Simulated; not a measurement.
# InAsS3: what a guessed cell relaxes into, part 3 of 4

Where does this trial cell of InAsS3 go when cell and atoms are let free?

DFT PBE, scalar-relativistic, plane waves, PAW.

## (4) Relaxation on the finer mesh

The end of the coarse run is made exact in the group found at a tolerance of 0.06 Å and reduced to its primitive cell.

File input.yaml:

```yaml
crystal:
  lattice:
    - [-2.385005467, 2.385005467, 6.1575630232]
    - [2.385005467, -2.385005467, 6.1575630232]
    - [2.385005467, 2.385005467, -6.1575630232]
  atoms:
    - { symbol: In, position: [0.0918695145, 0.0918695145, 0.0] }
    - { symbol: As, position: [0.6443212702, 0.6443212702, 0.0] }
    - { symbol: S, position: [0.4723840836, 0.4723840836, 0.0] }
    - { symbol: S, position: [0.2032125708, 0.7032125708, 0.5] }
    - { symbol: S, position: [0.7032125708, 0.2032125708, 0.5] }
basis:
  ecutwfc: 420
kpoints:
  mp_grid: { grid: [12, 12, 12] }
hamiltonian:
  xc: pbe
scf:
  occupations: { method: gaussian, width: 0.1 }
output:
  forces: true
  stress: true
  eigenvalues: true
relax:
  adjacent_minimum: "off"
  f_tol: 0.01
  max_steps: 80
  cell: { stress_tol: 0.05 }
```

Run with:

```bash
$ dft run input.yaml --threads 1 --pin off --max-ram 2560MiB --backend cpu --events-out ev --progress --plain --runs-dir out
```

Standard output:

```text
Warning: RAYON_NUM_THREADS=1 ignored (pool sized by the plan → 1); use --threads N
basis.fft_grid_basis auto: the FFT boxes are laid along the combinations [[1, 0, 1], [0, 1, 1], [0, 0, 1]] of the cell's own vectors, 4.770, 4.770 and 7.021 Å long. The dense box has 32×32×48 points. Along the cell's own vectors, as sized, it would have 48×48×48, 2.25 times as many. Of the 8 symmetry operations that the crystal satisfies within crystal.symmetry.tolerance (time reversal apart; of a slab, those that keep its plane) the dense box along the cell's own vectors carries 8, and the one as laid loses 6 of those. basis.fft_grid_basis: typed keeps the cell's own vectors: state it where this run's energies or levels are differenced outside the engine with another run's, or held beside a run that keeps those vectors.
Engine: dft, x86_64-unknown-linux-gnu
Pseudopotentials: kind: paw
Pseudopotential: In, paw, valence charge 13, recommended cutoff 420 eV (normal), In.paw
Pseudopotential: As, paw, valence charge 15, recommended cutoff 420 eV (normal), As.paw
Pseudopotential: S, paw, valence charge 6, recommended cutoff 420 eV (normal), S.paw
Functional definition: PBE
  parameter kappa = 0.804
  parameter beta = 0.06672455060314922
  exchange = pbe_x(kappa = kappa, mu = beta*pi^2/3)
  correlation = pbe_c(beta = beta)
Crystal: 5 atoms, lattice volume = 140.103 Å³
Basis set: ecut = 420 eV, 2741 PW (Γ), FFT grids on a1+a3, a2+a3, a3, exchange–correlation on 64×64×96 points (8 copies of the dense FFT grid, shifted against one another)
Bands: 28, of which v1, the nominal top of the filled ones, is band 23 counted from 1 (22 counted from 0)
Symmetry: 8 space group operations
Space group: I4mm (ITA 107), of the structure as read, at distance tolerance 5.2e-5 Å
k-points: 163 of 1728 (time reversal used)
Non-local potential: In, projectors of the file, l = 0: 2, l = 1: 2, l = 2: 2, l = 3: 2
Non-local potential: As, projectors of the file, l = 0: 2, l = 1: 2, l = 2: 3, l = 3: 1
Non-local potential: S, projectors of the file, l = 0: 2, l = 1: 2, l = 2: 2
PAW form: soft (Blöchl's): semilocal exchange-correlation on the pseudo side does not see the compensation charge
PAW one-centre angular grid: In, 590 points (default); XC on 64 Gauss nodes
PAW one-centre angular grid: As, 590 points (default); XC on 64 Gauss nodes
PAW one-centre angular grid: S, 110 points (default); XC on 64 Gauss nodes
Initial density: superposition of atomic densities (neutral atoms: chi_scale 0, normalization atom), corrected by the library's trained network
Initial wavefunctions: pseudopotential atomic-orbital guess
Functional: x = pbe(κ = 0.804, μ = 0.2195149727645171), c = pbe(β = 0.06672455060314922)
SCF iter   1: F=—  HF=-13159.968437 eV  |F-HF|=—  |Δ(HF+E_count)|=         —  Δρ=4.74e-3  dr2=3.25e-2  ethr=1.77e-3  ⟨swp⟩=6.5  Hψ=21682  notcnv=0
preconditioner: auto → LDOS  [metal: Δε(μ)=0.004 eV  Ē_g=11.066 eV  σ=0.100 eV  W_gap=0.02  n_scr=32 (ndim 8)  ℏωp=18.8 eV  f_vac=0.146  D(μ)=1.09/eV (n_scr^D=2)  β→1.0]
SCF iter   2: F=—  HF=-13159.963817 eV  |F-HF|=—  |Δ(HF+E_count)|=   4.62e-3  Δρ=2.19e-3  dr2=1.28e-2  ethr=7.06e-5  ⟨swp⟩=2.0  Hψ=9435  notcnv=0  defer=110
SCF iter   3: F=—  HF=-13159.960254 eV  |F-HF|=—  |Δ(HF+E_count)|=   3.56e-3  Δρ=6.37e-4  dr2=1.68e-3  ethr=2.77e-5  ⟨swp⟩=2.0  Hψ=7324  notcnv=0  defer=110
SCF iter   4: F=—  HF=-13159.959869 eV  |F-HF|=—  |Δ(HF+E_count)|=   3.85e-4  Δρ=1.62e-4  dr2=7.01e-5  ethr=3.65e-6  ⟨swp⟩=2.0  Hψ=5988  notcnv=0  defer=110
SCF iter   5: F=—  HF=-13159.959722 eV  |F-HF|=—  |Δ(HF+E_count)|=   1.46e-4  Δρ=6.20e-5  dr2=9.36e-6  ethr=1.52e-7  ⟨swp⟩=2.0  Hψ=7426  notcnv=0  defer=65
SCF iter   6: F=—  HF=-13159.959722 eV  |F-HF|=—  |Δ(HF+E_count)|=   2.29e-7  Δρ=2.12e-5  dr2=1.08e-6  ethr=2.03e-8  ⟨swp⟩=2.0  Hψ=7315  notcnv=0  defer=54
SCF iter   7: F=—  HF=-13159.959722 eV  |F-HF|=—  |Δ(HF+E_count)|=   8.46e-8  Δρ=7.28e-6  dr2=1.25e-7  ethr=2.35e-9  ⟨swp⟩=2.0  Hψ=7145  notcnv=0  defer=51
SCF iter   8: F=-13159.959722 eV  HF=-13159.959722 eV  |F-HF|=1.07e-8  |Δ(HF+E_count)|=   4.99e-8  Δρ=3.42e-6  dr2=3.00e-8  ethr=2.17e-10  ⟨swp⟩=8.0  Hψ=19426  notcnv=0
SCF 1 converged in 8 iterations: F = -13159.959722 eV  dr2 = 3.00e-8
relax step   1: F+E_penalty+E_count = -13159.95972238 eV  Δ(F+E_penalty+E_count) = +0.000e0 eV  max|allowed force component| = 7.965e-2 eV/Å  Δτ_max = 0.0000 Å  P = +0.107 GPa  Ω = 140.103 Å³  (8 SCF iters, dr2 threshold 1.00e-7 eV, accepted)
Crystal: 5 atoms, lattice volume = 141.860 Å³
Basis set: ecut = 420 eV, 2749 PW (Γ), FFT grids on a1+a3, a2+a3, a3, exchange–correlation on 64×64×96 points (8 copies of the dense FFT grid, shifted against one another)
Initial density: handed on by an earlier stage of this run
Initial wavefunctions: those handed on with the density
iter 1 solved again at ethr=9.31e-6 eV; its pass at ethr=3.10e-3 eV (dr2=4.28e-3 eV) is discarded
SCF iter   1: F=—  HF=-13159.964421 eV  |F-HF|=—  |Δ(HF+E_count)|=         —  Δρ=1.61e-3  dr2=4.22e-3  ethr=9.31e-6  ⟨swp⟩=1.8  Hψ=23664  notcnv=0
preconditioner: auto → LDOS  [metal: Δε(μ)=0.027 eV  Ē_g=11.067 eV  σ=0.100 eV  W_gap=0.15  n_scr=32 (ndim 8)  ℏωp=18.7 eV  f_vac=0.164  D(μ)=1.15/eV (n_scr^D=2)  β→1.0]
SCF iter   2: F=—  HF=-13159.963825 eV  |F-HF|=—  |Δ(HF+E_count)|=   5.96e-4  Δρ=1.11e-3  dr2=2.30e-3  ethr=9.17e-6  ⟨swp⟩=2.0  Hψ=7514  notcnv=0
SCF iter   3: F=—  HF=-13159.963143 eV  |F-HF|=—  |Δ(HF+E_count)|=   6.82e-4  Δρ=3.10e-4  dr2=2.86e-4  ethr=4.99e-6  ⟨swp⟩=2.0  Hψ=7473  notcnv=0
SCF iter   4: F=—  HF=-13159.962944 eV  |F-HF|=—  |Δ(HF+E_count)|=   1.99e-4  Δρ=1.13e-4  dr2=3.96e-5  ethr=6.23e-7  ⟨swp⟩=2.0  Hψ=5777  notcnv=0
SCF iter   5: F=—  HF=-13159.962939 eV  |F-HF|=—  |Δ(HF+E_count)|=   5.38e-6  Δρ=2.78e-5  dr2=1.80e-6  ethr=8.61e-8  ⟨swp⟩=2.0  Hψ=7226  notcnv=0
SCF iter   6: F=-13159.962939 eV  HF=-13159.962939 eV  |F-HF|=7.69e-8  |Δ(HF+E_count)|=   3.92e-7  Δρ=1.20e-5  dr2=1.57e-7  ethr=8.62e-10  ⟨swp⟩=6.8  Hψ=20221  notcnv=0
SCF 2 converged in 6 iterations: F = -13159.962939 eV  dr2 = 1.57e-7
relax step   2: F+E_penalty+E_count = -13159.96293940 eV  Δ(F+E_penalty+E_count) = -3.217e-3 eV  max|allowed force component| = 5.199e-2 eV/Å  Δτ_max = 0.0309 Å  P = +0.137 GPa  Ω = 141.860 Å³  energy of the carried Pulay correction = -1.837e-4 eV  (6 SCF iters, dr2 threshold 3.97e-7 eV, accepted)
Crystal: 5 atoms, lattice volume = 144.160 Å³
Basis set: ecut = 420 eV, 2777 PW (Γ), FFT grids on a1+a3, a2+a3, a3, exchange–correlation on 64×64×96 points (8 copies of the dense FFT grid, shifted against one another)
iter 1 solved again at ethr=5.96e-6 eV; its pass at ethr=3.10e-3 eV (dr2=2.74e-3 eV) is discarded
SCF iter   1: F=—  HF=-13159.965608 eV  |F-HF|=—  |Δ(HF+E_count)|=         —  Δρ=1.33e-3  dr2=2.76e-3  ethr=5.96e-6  ⟨swp⟩=2.0  Hψ=26095  notcnv=0
preconditioner: auto → LDOS  [metal: Δε(μ)=0.020 eV  Ē_g=11.057 eV  σ=0.100 eV  W_gap=0.11  n_scr=32 (ndim 8)  ℏωp=18.6 eV  f_vac=0.176  D(μ)=1.19/eV (n_scr^D=2)  β→1.0]
SCF iter   2: F=—  HF=-13159.965342 eV  |F-HF|=—  |Δ(HF+E_count)|=   2.66e-4  Δρ=8.61e-4  dr2=1.40e-3  ethr=5.96e-6  ⟨swp⟩=2.0  Hψ=7495  notcnv=0
SCF iter   3: F=—  HF=-13159.964867 eV  |F-HF|=—  |Δ(HF+E_count)|=   4.76e-4  Δρ=1.83e-4  dr2=7.80e-5  ethr=3.05e-6  ⟨swp⟩=2.0  Hψ=7393  notcnv=0
SCF iter   4: F=—  HF=-13159.964712 eV  |F-HF|=—  |Δ(HF+E_count)|=   1.55e-4  Δρ=7.72e-5  dr2=2.12e-5  ethr=1.70e-7  ⟨swp⟩=2.0  Hψ=7407  notcnv=0
SCF iter   5: F=—  HF=-13159.964708 eV  |F-HF|=—  |Δ(HF+E_count)|=   3.40e-6  Δρ=2.50e-5  dr2=1.87e-6  ethr=4.60e-8  ⟨swp⟩=2.0  Hψ=5738  notcnv=0
SCF iter   6: F=-13159.964708 eV  HF=-13159.964708 eV  |F-HF|=8.21e-8  |Δ(HF+E_count)|=   1.09e-7  Δρ=1.06e-5  dr2=1.27e-7  ethr=3.67e-10  ⟨swp⟩=3.7  Hψ=21584  notcnv=0
SCF 3 converged in 6 iterations: F = -13159.964708 eV  dr2 = 1.27e-7
relax step   3: F+E_penalty+E_count = -13159.96470844 eV  Δ(F+E_penalty+E_count) = -1.769e-3 eV  max|allowed force component| = 5.016e-2 eV/Å  Δτ_max = 0.0262 Å  P = +0.036 GPa  Ω = 144.160 Å³  energy of the carried Pulay correction = -4.206e-4 eV  (6 SCF iters, dr2 threshold 1.69e-7 eV, accepted)
[... 11 lines left out ...]
relax step   4: F+E_penalty+E_count = -13159.96544011 eV  Δ(F+E_penalty+E_count) = -7.317e-4 eV  max|allowed force component| = 7.205e-2 eV/Å  Δτ_max = 0.0260 Å  P = +0.087 GPa  Ω = 146.508 Å³  energy of the carried Pulay correction = -6.586e-4 eV  (6 SCF iters, dr2 threshold 1.57e-7 eV, accepted)
[... 10 lines left out ...]
relax step   5: F+E_penalty+E_count = -13159.96602660 eV  Δ(F+E_penalty+E_count) = -5.865e-4 eV  max|allowed force component| = 2.897e-2 eV/Å  Δτ_max = 0.0142 Å  P = -0.025 GPa  Ω = 148.087 Å³  energy of the carried Pulay correction = -8.165e-4 eV  (5 SCF iters, dr2 threshold 3.24e-7 eV, accepted)
[... 11 lines left out ...]
relax step   6: F+E_penalty+E_count = -13159.96641904 eV  Δ(F+E_penalty+E_count) = -3.924e-4 eV  max|allowed force component| = 1.617e-2 eV/Å  Δτ_max = 0.0202 Å  P = -0.034 GPa  Ω = 149.295 Å³  energy of the carried Pulay correction = -9.362e-4 eV  (6 SCF iters, dr2 threshold 5.25e-8 eV, accepted)
[... 10 lines left out ...]
relax step   7: F+E_penalty+E_count = -13159.96620566 eV  Δ(F+E_penalty+E_count) = +2.134e-4 eV  max|allowed force component| = 5.470e-2 eV/Å  Δτ_max = 0.0108 Å  P = +0.055 GPa  Ω = 149.264 Å³  energy of the carried Pulay correction = -9.331e-4 eV  (6 SCF iters, dr2 threshold 1.63e-8 eV, rejected (line search))
[... 13 lines left out ...]
relax step   8: F+E_penalty+E_count = -13159.96653595 eV  Δ(F+E_penalty+E_count) = -1.169e-4 eV  max|allowed force component| = 2.443e-3 eV/Å  Δτ_max = 0.0052 Å  P = -0.003 GPa  Ω = 149.229 Å³  energy of the carried Pulay correction = -9.296e-4 eV  (9 SCF iters, accepted)
[... 14 lines left out ...]
relax step   9: F+E_penalty+E_count = -13159.96651243 eV  Δ(F+E_penalty+E_count) = +2.352e-5 eV  max|allowed force component| = 3.860e-3 eV/Å  Δτ_max = 0.0102 Å  P = +0.010 GPa  Ω = 149.908 Å³  energy of the carried Pulay correction = -9.965e-4 eV  (9 SCF iters, accepted)
Basis set: ecut = 420 eV, 2937 PW (Γ), FFT grids on a1+a3, a2+a3, a3, exchange–correlation on 72×72×100 points (8 copies of the dense FFT grid, shifted against one another)
Initial wavefunctions: pseudopotential atomic-orbital guess (no wavefunctions were taken with the density)
iter 1 solved again at ethr=1.99e-7 eV; its pass at ethr=3.10e-3 eV (dr2=9.17e-5 eV) is discarded
SCF iter   1: F=—  HF=-13159.967671 eV  |F-HF|=—  |Δ(HF+E_count)|=         —  Δρ=7.30e-5  dr2=1.28e-6  ethr=1.99e-7  ⟨swp⟩=3.0  Hψ=32942  notcnv=0
preconditioner: auto → LDOS  [metal: Δε(μ)=0.011 eV  Ē_g=11.062 eV  σ=0.100 eV  W_gap=0.06  n_scr=32 (ndim 8)  ℏωp=18.2 eV  f_vac=0.212  D(μ)=1.18/eV (n_scr^D=2)  β→1.0]
SCF iter   2: F=—  HF=-13159.967711 eV  |F-HF|=—  |Δ(HF+E_count)|=   3.96e-5  Δρ=2.40e-5  dr2=6.67e-7  ethr=2.79e-9  ⟨swp⟩=2.0  Hψ=8331  notcnv=0
SCF iter   3: F=—  HF=-13159.967710 eV  |F-HF|=—  |Δ(HF+E_count)|=   5.41e-7  Δρ=6.81e-6  dr2=4.66e-8  ethr=1.45e-9  ⟨swp⟩=2.0  Hψ=8142  notcnv=0
SCF iter   4: F=—  HF=-13159.967710 eV  |F-HF|=—  |Δ(HF+E_count)|=   8.74e-8  Δρ=1.62e-6  dr2=3.77e-9  ethr=1.01e-10  ⟨swp⟩=2.0  Hψ=8218  notcnv=0
SCF iter   5: F=—  HF=-13159.967710 eV  |F-HF|=—  |Δ(HF+E_count)|=   2.82e-9  Δρ=4.86e-7  dr2=6.15e-10  ethr=8.19e-12  ⟨swp⟩=2.0  Hψ=7448  notcnv=0
SCF iter   6: F=—  HF=-13159.967710 eV  |F-HF|=—  |Δ(HF+E_count)|=  1.82e-10  Δρ=1.75e-7  dr2=5.86e-11  ethr=1.34e-12  ⟨swp⟩=2.0  Hψ=5816  notcnv=0
SCF iter   7: F=-13159.967710 eV  HF=-13159.967710 eV  |F-HF|=1.82e-12  |Δ(HF+E_count)|=  4.00e-11  Δρ=6.18e-8  dr2=7.80e-12  ethr=1.00e-12  ⟨swp⟩=4.7  Hψ=16934  notcnv=0
SCF 10 converged in 7 iterations: F = -13159.967710 eV  dr2 = 7.80e-12
relax step  10: F+E_penalty+E_count = -13159.96771034 eV  Δ(F+E_penalty+E_count) = -1.198e-3 eV  max|allowed force component| = 3.559e-3 eV/Å  Δτ_max = 0.0000 Å  P = +0.014 GPa  Ω = 149.908 Å³  stress off target by 2.29e-2 GPa  SCF on the basis re-selected at this cell (its energy is not comparable with the rows above)  (7 SCF iters)
basis re-selected at this cell: Δ(F+E_penalty+E_count) = -1.198e-3 eV, ΔP = +0.004 GPa vs the last step (what re-selecting the basis moved, of the pressure what is left beyond the Pulay correction that the steps carried, after the strain that the cell walked since its last selection, with what the two solves' SCF thresholds leave and, on support functions, any second-order correction that the steps lacked; it is no measure of the basis error at this ecutwfc). The dense FFT grid was sized anew with the basis: this SCF ran on 36×36×50 points, the steps before it on 32×32×48, so part of this shift can come from that change (see relax.cell in the input reference). This SCF's stress stands 2.29e-2 GPa from its target on what of the cell is left free (relax.cell.stress_tol is 5.00e-2 GPa) and its largest allowed force component is 3.56e-3 eV/Å (relax.f_tol is 1.00e-2 eV/Å): within both
SCF converged after 7 iterations
Free energy (F): -13159.967710 eV
Harris-Foulkes:  -13159.967710 eV  (|F-HF|=1.82e-12)
Internal energy: -13159.961800 eV  (E = F + TS)
E sigma→0 (E₀):  -13159.964755 eV
Entropy (-TS):   -0.005910 eV (-1.182 meV/atom)
Fermi energy:    3.661502 eV
--- Per-component energies (eV) ---
  E_band       = -479.814242
  E_kinetic    = 659.586675
  E_local      = -5437.782740  (includes V_loc(G=0)·N_el)
  E_nonlocal   = -215.181176
  E_hartree    = 2518.169364
  E_xc         = -582.720654
  E_vxc        = -436.431717  (∫ρ·V_xc dr)
  E_paw        = -7791.055130  (= ΣΔE_a)
  E_vpaw       = -86.343984  (= ΣTr[D̂ρ^β])
  E_aug_tail   = 0.000040  (compensation charges beyond the density's cutoff)
  E_ewald      = -2310.978178
  E_smearing   = -0.005910  (= −TS)
  E_closure    = 0.000000  (closes the sum)
  Σ components = -13159.967710   (vs F -13159.967710, Δ=0.00e0)
--- Forces (eV/Å), atoms counted from 1 ---
  atom   1  In    -0.00000000     0.00000000    -0.00096347
  atom   2  As     0.00000000     0.00000000     0.00347015
  atom   3  S     -0.00000000     0.00000000    -0.00355883
  atom   4  S      0.00000000     0.00000000     0.00052575
  atom   5  S     -0.00000000    -0.00000000     0.00052575
  max |Σ_I F_I| component: 6.52e-7 eV/Å
--- Stress (GPa, compression-positive) ---
        0.009715       0.000000       0.000000
        0.000000       0.009715      -0.000000
        0.000000       0.000000       0.022933
  P = ⅓ Tr σ = 0.0141 GPa (0.141 kbar)
--- Band table (eV; the first three rows and the last of 163) ---
  k-point 0: bands = ["-32.7719", "-32.7694", "-32.7193", "-32.7094", "-32.7094", "-11.2428", "-10.5845", "-10.4511", "-10.4511", "-10.3936", "-10.3712", "-8.4573", "-7.7282", "-4.2343", "-2.2214", "-2.2214", "-0.7441", "1.3521", "1.8724", "1.8724", "2.3556", "2.5736", "2.5736", "3.3973", "6.3299", "7.7259", "7.7259", "8.2499"]
  k-point 1: bands = ["-32.7719", "-32.7694", "-32.7193", "-32.7094", "-32.7094", "-11.1920", "-10.5836", "-10.4506", "-10.4505", "-10.3958", "-10.3635", "-8.4638", "-7.8175", "-4.4809", "-2.0791", "-2.0193", "-0.4818", "0.9706", "1.6537", "1.9416", "2.0883", "2.5727", "2.7689", "3.7237", "6.5952", "7.4460", "7.7949", "8.5423"]
  k-point 2: bands = ["-32.7718", "-32.7694", "-32.7193", "-32.7095", "-32.7095", "-11.0520", "-10.5814", "-10.4478", "-10.4472", "-10.4055", "-10.3321", "-8.4849", "-8.0406", "-4.9831", "-1.8646", "-1.4730", "-0.0374", "0.4101", "1.3620", "1.7354", "2.1485", "2.5807", "2.9376", "4.2005", "6.8993", "7.3189", "7.8441", "8.3378"]
  k-point 162: bands = ["-32.7719", "-32.7694", "-32.7193", "-32.7094", "-32.7094", "-11.2317", "-10.5846", "-10.4510", "-10.4510", "-10.3936", "-10.3688", "-8.5100", "-7.7284", "-4.1256", "-2.2303", "-2.2303", "-0.6654", "1.0193", "1.8899", "1.8899", "2.3803", "2.6317", "2.6317", "3.4637", "6.4920", "7.4223", "7.4223", "8.6170"]
--- Relaxed structure (9 steps of the walk, 8 accepted, 1 SCFs on fresh bases) ---
  F+E_penalty+E_count = -13159.96771034 eV   max|allowed force component| = 3.559e-3 eV/Å   (the final SCF, on the basis selected at the relaxed cell)
  cell:  # Å, volume = 149.9078 Å³
    - [-2.393914983731567, 2.393914983731567, 6.539531852081422]
    - [2.393914983731567, -2.393914983731567, 6.539531852081422]
    - [2.393914983731567, 2.393914983731567, -6.539531852081422]
  atoms:
    - { symbol: In, position: [0.09695484305145396, 0.09695484305145396, 7.938436473151561e-34] }
    - { symbol: As, position: [0.6421961979492574, 0.6421961979492574, 1.247377775773939e-33] }
    - { symbol: S, position: [0.48035787505351024, 0.48035787505351024, 1.2783884970708288e-33] }
    - { symbol: S, position: [0.19774554692288912, 0.6977455469228891, 0.5] }
    - { symbol: S, position: [0.6977455469228891, 0.19774554692288912, 0.5] }
```

It took 12 min on 1 thread of Intel Xeon at 2.70GHz, shared host; peak memory 0.82 GiB.

Relaxation path:

```csv
step,E - E(step 1) (eV/cell),largest force component (eV/Å),pressure (GPa),volume (Å³)
1,0.0000,0.0796,0.11,140.10
2,-0.0032,0.0520,0.14,141.86
3,-0.0050,0.0502,0.04,144.16
4,-0.0057,0.0721,0.09,146.51
5,-0.0063,0.0290,-0.02,148.09
6,-0.0067,0.0162,-0.03,149.30
7,-0.0065,0.0547,0.05,149.26
8,-0.0068,0.0024,0.00,149.23
9,-0.0068,0.0039,0.01,149.91
10,-0.0080,0.0036,0.01,149.91
```

Step 1 is the start. Step 10 repeats the geometry before it on a plane-wave basis chosen anew for that cell, so its energy need not be comparable with the rows above. Step 7 was tried and not accepted.

Lengths and angles in the start's conventional setting:

|  | before | after | change |
| --- | --- | --- | --- |
| a (Å) | 4.770 | 4.788 | +0.4 % |
| b (Å) | 4.770 | 4.788 | +0.4 % |
| c (Å) | 12.315 | 13.079 | +6.2 % |
| volume (Å³/atom) | 28.02 | 29.98 | +7.0 % |
| shortest distance (Å) | 2.117 | 2.117 | 0.0 % |
| space group (0.01 Å) | I4mm | I4mm | same |

The run keeps the 8 symmetry operations of the start, so it could not have lowered the symmetry.

## (5) A further run, with the input changed

File input.yaml:

```yaml
crystal:
  lattice:
    - [-2.3939149837, 2.3939149837, 6.5395318521]
    - [2.3939149837, -2.3939149837, 6.5395318521]
    - [2.3939149837, 2.3939149837, -6.5395318521]
  atoms:
    - { symbol: In, position: [0.0969548431, 0.0969548431, 0.0] }
    - { symbol: As, position: [0.6421961979, 0.6421961979, 0.0] }
    - { symbol: S, position: [0.4803578751, 0.4803578751, 0.0] }
    - { symbol: S, position: [0.1977455469, 0.6977455469, 0.5] }
    - { symbol: S, position: [0.6977455469, 0.1977455469, 0.5] }
basis:
  ecutwfc: 420
kpoints:
  mp_grid: { grid: [12, 12, 12] }
hamiltonian:
  xc: pbe
scf:
  occupations: { method: fixed }
  max_iter: 100
output:
  forces: true
  eigenvalues: true
  stress: true
```

Run with:

```bash
$ dft run input.yaml --threads 1 --pin off --max-ram 2560MiB --backend cpu --events-out ev --progress --plain --runs-dir out
```

Standard output, cut to the lines that bear on the results:

```text
Warning: RAYON_NUM_THREADS=1 ignored (pool sized by the plan → 1); use --threads N
[...]
[... 5 set-up lines as earlier in the session ...]
[...]
Crystal: 5 atoms, lattice volume = 149.908 Å³
[...]
  atom   2  As    -0.00000000     0.00000000    -0.01514265
  atom   3  S     -0.00000000    -0.00000000     0.03018356
  atom   4  S      0.00000000     0.00000000     0.00326384
  atom   5  S     -0.00000000    -0.00000000     0.00326384
[...]
--- Stress (GPa, compression-positive) ---
        0.030439       0.000000       0.000000
        0.000000       0.030439       0.000000
        0.000000       0.000000      -0.048301
  P = ⅓ Tr σ = 0.0042 GPa (0.042 kbar)
--- Band table (eV; the first three rows and the last of 163) ---
[... band rows left out ...]
[...]
```

It took 82 s on 1 thread of Intel Xeon at 2.70GHz, shared host; peak memory 0.77 GiB.

## (6) Can this result be trusted?

This run ends as converged, with warnings (band overlap at count, metallic iterate). That alone doesn't make the input a sound one.

The suspect setting: scf.occupations.method is fixed; scf.occupations.width is missing. What could go wrong: fixed occupations where they can't hold. The run converged, but that does not make its result sound.

To undo it: set scf.occupations.method to gaussian and scf.occupations.width to 0.1.

```csv
run,ending,energy change,pressure (GPa),gap (eV),force (eV/Å),cycles,time
step 4,converged,0,0.0,0.00,0.00,-,12 min
altered,converged,+1.2 meV/atom (σ→0),0.0,0.00,0.03,8,82 s
```

Changing the smearing moves the energy by +1.2 meV/atom (σ→0 values), and the largest force goes from 0.00 to 0.03 eV/Å.

(Continued in part 4 of 4.)
